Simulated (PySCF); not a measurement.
# C4H7BrFGeNO, a complex of two parts: interaction energy, part 3 of 3

PySCF 2.14.0. Atoms count from 0, parts from 1. The steps go on from the part before.

## (10) Interaction energy: 2.11 Å

The job: settings as JSON, then the geometry in Å.

```
{"job": {"kind": "inter", "xc": "PBE", "basis": "def2-SVP", "disp": "d3bj"}, "charge": 0, "multiplicity": 1, "parts": [{"atoms": "0-10", "charge": 0, "multiplicity": 1}, {"atoms": "11-15", "charge": 0, "multiplicity": 1}]}
C     -1.276434    -0.147834    -0.008273
C      0.204518    -0.149398    -0.031173
C      1.100683    -1.176365    -0.113484
O      2.353830    -0.706659    -0.099352
N      2.319616     0.635473    -0.007257
C      1.062046     0.984782     0.037539
Br     0.544304     2.761675     0.169014
H     -1.660212    -1.145627    -0.197784
H     -1.633957     0.193819     0.962299
H     -1.658560     0.537532    -0.763010
H      0.975447    -2.238595    -0.184371
Ge     4.186327     1.411937     0.589405
F      5.769620     1.981475     1.102624
H      3.466492     2.701809     0.399977
H      3.785696     0.608242     1.781262
H      4.543781     0.649833    -0.635509
```

Method: PBE-D3(BJ)/def2-SVP interaction energy, counterpoise and uncorrected, gas phase.

The program printed:

```text
part 1, own basis, geometry of the cluster: E = -2857.6687276064 (as before)

part 2, own basis, geometry of the cluster: E = -2177.8962906697 (as before)

part 1, own basis, relaxed alone: E = -2857.6690786306 (as before)

part 2, own basis, relaxed alone: E = -2177.8987096113 (as before)

cluster
final grid: 142352 points
cycle   1  E = -5035.5535701581  dE = -4.712e-02  |g| = 1.061e-01  |ddm| = 1.153e+00
cycle   2  E = -5035.5447878760  dE =  8.782e-03  |g| = 2.196e-01  |ddm| = 4.266e-01
cycle   3  E = -5035.5561691783  dE = -1.138e-02  |g| = 6.549e-02  |ddm| = 2.612e-01
cycle   4  E = -5035.5570556076  dE = -8.864e-04  |g| = 1.459e-02  |ddm| = 7.295e-02
cycle   5  E = -5035.5571105831  dE = -5.498e-05  |g| = 4.547e-03  |ddm| = 2.307e-02
cycle   6  E = -5035.5571149996  dE = -4.416e-06  |g| = 1.738e-03  |ddm| = 6.218e-03
cycle   7  E = -5035.5571155373  dE = -5.377e-07  |g| = 7.296e-04  |ddm| = 2.194e-03
cycle   8  E = -5035.5571156369  dE = -9.954e-08  |g| = 2.517e-04  |ddm| = 8.282e-04
cycle   9  E = -5035.5571156508  dE = -1.392e-08  |g| = 5.131e-05  |ddm| = 3.044e-04
cycle  10  E = -5035.5571156513  dE = -5.493e-10  |g| = 1.357e-05  |ddm| = 7.105e-05
converged SCF energy = -5035.5571156513

part 1 in the basis of the cluster
final grid: 142352 points
cycle   1  E = -2857.6729266098  dE = -4.211e-03  |g| = 1.523e-02  |ddm| = 4.120e-01
cycle   2  E = -2857.6727076088  dE =  2.190e-04  |g| = 3.383e-02  |ddm| = 5.088e-02
cycle   3  E = -2857.6729706083  dE = -2.630e-04  |g| = 7.332e-03  |ddm| = 3.796e-02
cycle   4  E = -2857.6729835350  dE = -1.293e-05  |g| = 1.855e-03  |ddm| = 8.921e-03
cycle   5  E = -2857.6729842431  dE = -7.081e-07  |g| = 9.655e-04  |ddm| = 2.964e-03
cycle   6  E = -2857.6729843982  dE = -1.552e-07  |g| = 3.827e-04  |ddm| = 1.104e-03
cycle   7  E = -2857.6729844340  dE = -3.572e-08  |g| = 9.417e-05  |ddm| = 5.193e-04
cycle   8  E = -2857.6729844357  dE = -1.770e-09  |g| = 2.455e-05  |ddm| = 1.086e-04
cycle   9  E = -2857.6729844359  dE = -1.510e-10  |g| = 5.014e-06  |ddm| = 2.937e-05
converged SCF energy = -2857.6729844359

part 2 in the basis of the cluster
final grid: 142352 points
cycle   1  E = -2177.8977411431  dE = -1.441e-03  |g| = 3.351e-03  |ddm| = 2.955e-01
cycle   2  E = -2177.8977347900  dE =  6.353e-06  |g| = 7.036e-03  |ddm| = 9.498e-03
cycle   3  E = -2177.8977438430  dE = -9.053e-06  |g| = 4.403e-04  |ddm| = 6.084e-03
cycle   4  E = -2177.8977439016  dE = -5.865e-08  |g| = 8.167e-05  |ddm| = 6.813e-04
cycle   5  E = -2177.8977439043  dE = -2.640e-09  |g| = 1.417e-05  |ddm| = 1.297e-04
cycle   6  E = -2177.8977439043  dE = -4.866e-11  |g| = 7.872e-06  |ddm| = 2.433e-05
converged SCF energy = -2177.8977439043

Interaction energy (kcal/mol)
  counterpoise        5.751
  uncorrected         2.167
  dispersion part    -2.791
  deformation         1.731
  binding             7.482

Decomposition of the uncorrected value (kcal/mol)
  electrostatic     -56.214
  Pauli              92.967
  orbital           -31.796
  dispersion         -2.791

Charge of each part in the cluster: 0.109 -0.109
```

It took 2.7 min on 1 thread of Intel Xeon at 2.50GHz, shared host; peak memory 0.55 GiB.

In short: 5.75 kcal/mol with counterpoise, basis-set superposition error 3.58.

## (11) Interaction energy: 5.27 Å

Settings changed since step 10:

```diff
@@ -12,6 +12,6 @@
 H      0.975447    -2.238595    -0.184371
-Ge     4.186327     1.411937     0.589405
-F      5.769620     1.981475     1.102624
-H      3.466492     2.701809     0.399977
-H      3.785696     0.608242     1.781262
-H      4.543781     0.649833    -0.635509
+Ge     6.986395     2.576632     1.484396
+F      8.569688     3.146170     1.997615
+H      6.266559     3.866504     1.294969
+H      6.585763     1.772937     2.676254
+H      7.343849     1.814528     0.259482
```

With the program's defaults for keys left out, this is: PBE-D3(BJ)/def2-SVP interaction energy, counterpoise and uncorrected, gas phase.

The program printed:

```text
part 1, own basis, geometry of the cluster: E = -2857.6687276064 (as before)

part 2, own basis, geometry of the cluster: E = -2177.8962906697 (as before)

part 1, own basis, relaxed alone: E = -2857.6690786306 (as before)

part 2, own basis, relaxed alone: E = -2177.8987096113 (as before)

cluster
final grid: 142352 points
cycle   1  E = -5035.5665028766  dE = -2.155e-04  |g| = 1.505e-02  |ddm| = 1.929e-01
cycle   2  E = -5035.5661501338  dE =  3.527e-04  |g| = 4.171e-02  |ddm| = 6.096e-02
cycle   3  E = -5035.5665607636  dE = -4.106e-04  |g| = 4.246e-03  |ddm| = 4.152e-02
cycle   4  E = -5035.5665644906  dE = -3.727e-06  |g| = 1.863e-03  |ddm| = 5.370e-03
cycle   5  E = -5035.5665652223  dE = -7.317e-07  |g| = 3.572e-04  |ddm| = 1.876e-03
cycle   6  E = -5035.5665652477  dE = -2.544e-08  |g| = 1.576e-04  |ddm| = 4.480e-04
cycle   7  E = -5035.5665652533  dE = -5.570e-09  |g| = 2.463e-05  |ddm| = 1.700e-04
cycle   8  E = -5035.5665652534  dE = -1.237e-10  |g| = 1.008e-05  |ddm| = 4.473e-05
converged SCF energy = -5035.5665652534

part 1 in the basis of the cluster
final grid: 142352 points
cycle   1  E = -2857.6688822554  dE = -1.547e-04  |g| = 7.939e-04  |ddm| = 1.331e-01
cycle   2  E = -2857.6688818224  dE =  4.330e-07  |g| = 1.687e-03  |ddm| = 4.010e-03
cycle   3  E = -2857.6688824808  dE = -6.584e-07  |g| = 3.427e-04  |ddm| = 1.950e-03
cycle   4  E = -2857.6688825034  dE = -2.262e-08  |g| = 1.665e-04  |ddm| = 4.809e-04
cycle   5  E = -2857.6688825097  dE = -6.344e-09  |g| = 6.180e-05  |ddm| = 2.075e-04
cycle   6  E = -2857.6688825104  dE = -6.257e-10  |g| = 2.260e-05  |ddm| = 6.686e-05
converged SCF energy = -2857.6688825104

part 2 in the basis of the cluster
final grid: 142352 points
cycle   1  E = -2177.8962919492  dE = -1.296e-06  |g| = 2.169e-05  |ddm| = 6.910e-03
cycle   2  E = -2177.8962919491  dE =  9.231e-11  |g| = 3.414e-05  |ddm| = 4.228e-05
cycle   3  E = -2177.8962919492  dE = -1.560e-10  |g| = 7.019e-06  |ddm| = 2.929e-05
converged SCF energy = -2177.8962919492

Interaction energy (kcal/mol)
  counterpoise       -1.065
  uncorrected        -1.163
  dispersion part    -0.192
  deformation         1.731
  binding             0.666

Decomposition of the uncorrected value (kcal/mol)
  electrostatic      -0.784
  Pauli              -0.012
  orbital            -0.174
  dispersion         -0.192

Charge of each part in the cluster: 0.000 -0.000
```

It took 1.8 min on 1 thread of Intel Xeon at 2.50GHz, shared host; peak memory 0.55 GiB.

Counterpoise interaction energy: -1.07 kcal/mol.

## (12) Interaction energy: 7.91 Å

Settings changed since step 11:

```diff
@@ -12,6 +12,6 @@
 H      0.975447    -2.238595    -0.184371
-Ge     6.986395     2.576632     1.484396
-F      8.569688     3.146170     1.997615
-H      6.266559     3.866504     1.294969
-H      6.585763     1.772937     2.676254
-H      7.343849     1.814528     0.259482
+Ge     9.319784     3.547211     2.230223
+F     10.903077     4.116749     2.743442
+H      8.599949     4.837083     2.040795
+H      8.919153     2.743516     3.422080
+H      9.677238     2.785107     1.005309
```

With the program's defaults for keys left out, this is: PBE-D3(BJ)/def2-SVP interaction energy, counterpoise and uncorrected, gas phase.

The program printed:

```text
part 1, own basis, geometry of the cluster: E = -2857.6687276064 (as before)

part 2, own basis, geometry of the cluster
coarse grid: 20136 points
cycle   1  E = -2177.7968286318  dE = -5.356e-01  |g| = 8.175e-01  |ddm| = 2.043e+00
cycle   2  E = -2177.1115294217  dE =  6.853e-01  |g| = 2.141e+00  |ddm| = 2.729e+00
cycle   3  E = -2177.8875943030  dE = -7.761e-01  |g| = 2.504e-01  |ddm| = 2.320e+00
cycle   4  E = -2177.8953562196  dE = -7.762e-03  |g| = 8.558e-02  |ddm| = 2.375e-01
cycle   5  E = -2177.8962247577  dE = -8.685e-04  |g| = 1.352e-02  |ddm| = 4.890e-02
cycle   6  E = -2177.8962710770  dE = -4.632e-05  |g| = 1.688e-03  |ddm| = 1.542e-02
cycle   7  E = -2177.8962716332  dE = -5.562e-07  |g| = 2.495e-04  |ddm| = 2.027e-03
final grid: 40760 points
cycle   8  E = -2177.8962906246  dE = -6.469e-09  |g| = 4.781e-04  |ddm| = 9.148e-04
cycle   9  E = -2177.8962904807  dE =  1.439e-07  |g| = 1.043e-03  |ddm| = 1.280e-03
cycle  10  E = -2177.8962906690  dE = -1.883e-07  |g| = 5.041e-05  |ddm| = 8.415e-04
cycle  11  E = -2177.8962906697  dE = -6.785e-10  |g| = 1.799e-05  |ddm| = 7.596e-05
converged SCF energy = -2177.8962906697

part 1, own basis, relaxed alone: E = -2857.6690786306 (as before)

part 2, own basis, relaxed alone: E = -2177.8987096113 (as before)

cluster
final grid: 142352 points
cycle   1  E = -5035.5654435336  dE =  3.032e-06  |g| = 5.667e-03  |ddm| = 1.801e-02
cycle   2  E = -5035.5653931143  dE =  5.042e-05  |g| = 1.575e-02  |ddm| = 2.317e-02
cycle   3  E = -5035.5654516783  dE = -5.856e-05  |g| = 1.606e-03  |ddm| = 1.570e-02
cycle   4  E = -5035.5654522255  dE = -5.472e-07  |g| = 6.495e-04  |ddm| = 2.007e-03
cycle   5  E = -5035.5654523155  dE = -8.998e-08  |g| = 1.334e-04  |ddm| = 6.859e-04
cycle   6  E = -5035.5654523188  dE = -3.372e-09  |g| = 5.962e-05  |ddm| = 1.655e-04
cycle   7  E = -5035.5654523196  dE = -8.213e-10  |g| = 8.626e-06  |ddm| = 6.254e-05
converged SCF energy = -5035.5654523196

part 1 in the basis of the cluster
final grid: 142352 points
cycle   1  E = -2857.6687276071  dE = -3.596e-09  |g| = 1.419e-05  |ddm| = 7.927e-04
cycle   2  E = -2857.6687276069  dE =  1.846e-10  |g| = 3.517e-05  |ddm| = 3.719e-05
cycle   3  E = -2857.6687276071  dE = -2.492e-10  |g| = 4.629e-06  |ddm| = 2.839e-05
converged SCF energy = -2857.6687276071

part 2 in the basis of the cluster
final grid: 142352 points
cycle   1  E = -2177.8962906368  dE = -4.093e-12  |g| = 2.562e-05  |ddm| = 5.677e-05
converged SCF energy = -2177.8962906368

Interaction energy (kcal/mol)
  counterpoise       -0.295
  uncorrected        -0.295
  dispersion part    -0.023
  deformation         1.731
  binding             1.436

Decomposition of the uncorrected value (kcal/mol)
  electrostatic      -0.269
  Pauli              -0.000
  orbital            -0.004
  dispersion         -0.023

Charge of each part in the cluster: -0.000 0.000
```

Run time: 85 s. Hardware: 1 thread of Intel Xeon at 2.50GHz, shared host; peak memory 0.55 GiB.

Counterpoise interaction energy: -0.30 kcal/mol.

## (13) Energy against distance

Energies in kcal/mol, with wall time:

```tsv
distance	counterpoise	BSSE	electrostatic	Pauli	orbital	dispersion	time
2.11 Å	5.75	3.58	-56.21	92.97	-31.80	-2.79	2.7 min
2.24 Å	-0.45	3.18	-37.89	59.79	-22.93	-2.60	2.7 min
2.37 Å	-4.04	2.84	-25.87	38.13	-16.73	-2.42	2.5 min
2.50 Å	-5.99	2.55	-17.99	24.14	-12.43	-2.25	2.7 min
2.63 Å	-6.90	2.30	-12.82	15.17	-9.44	-2.11	4.1 min
2.77 Å	-7.16	2.08	-9.39	9.45	-7.34	-1.97	2.5 min
2.90 Å	-7.00	1.89	-7.08	5.83	-5.83	-1.81	2.6 min
3.29 Å	-5.58	1.45	-3.61	1.20	-3.30	-1.33	2.2 min
3.95 Å	-3.22	0.89	-1.78	-0.06	-1.55	-0.72	2.2 min
5.27 Å	-1.07	0.10	-0.78	-0.01	-0.17	-0.19	1.8 min
7.91 Å	-0.30	0.00	-0.27	–	0.00	-0.02	85 s
```

## (14) Results

The summary covers parts 1 to 3.

```
                quantity                     value
lowest point of the scan  -7.16 kcal/mol at 2.77 Å
```

What this shows: At the lowest point the superposition error is 29 % of the corrected value, so the basis is small for the task and these values are rough. Along the rigid scan the energy is lowest at N4···Ge11 = 2.77 Å (-7.16 kcal/mol), and -0.30 remains at 7.91 Å.
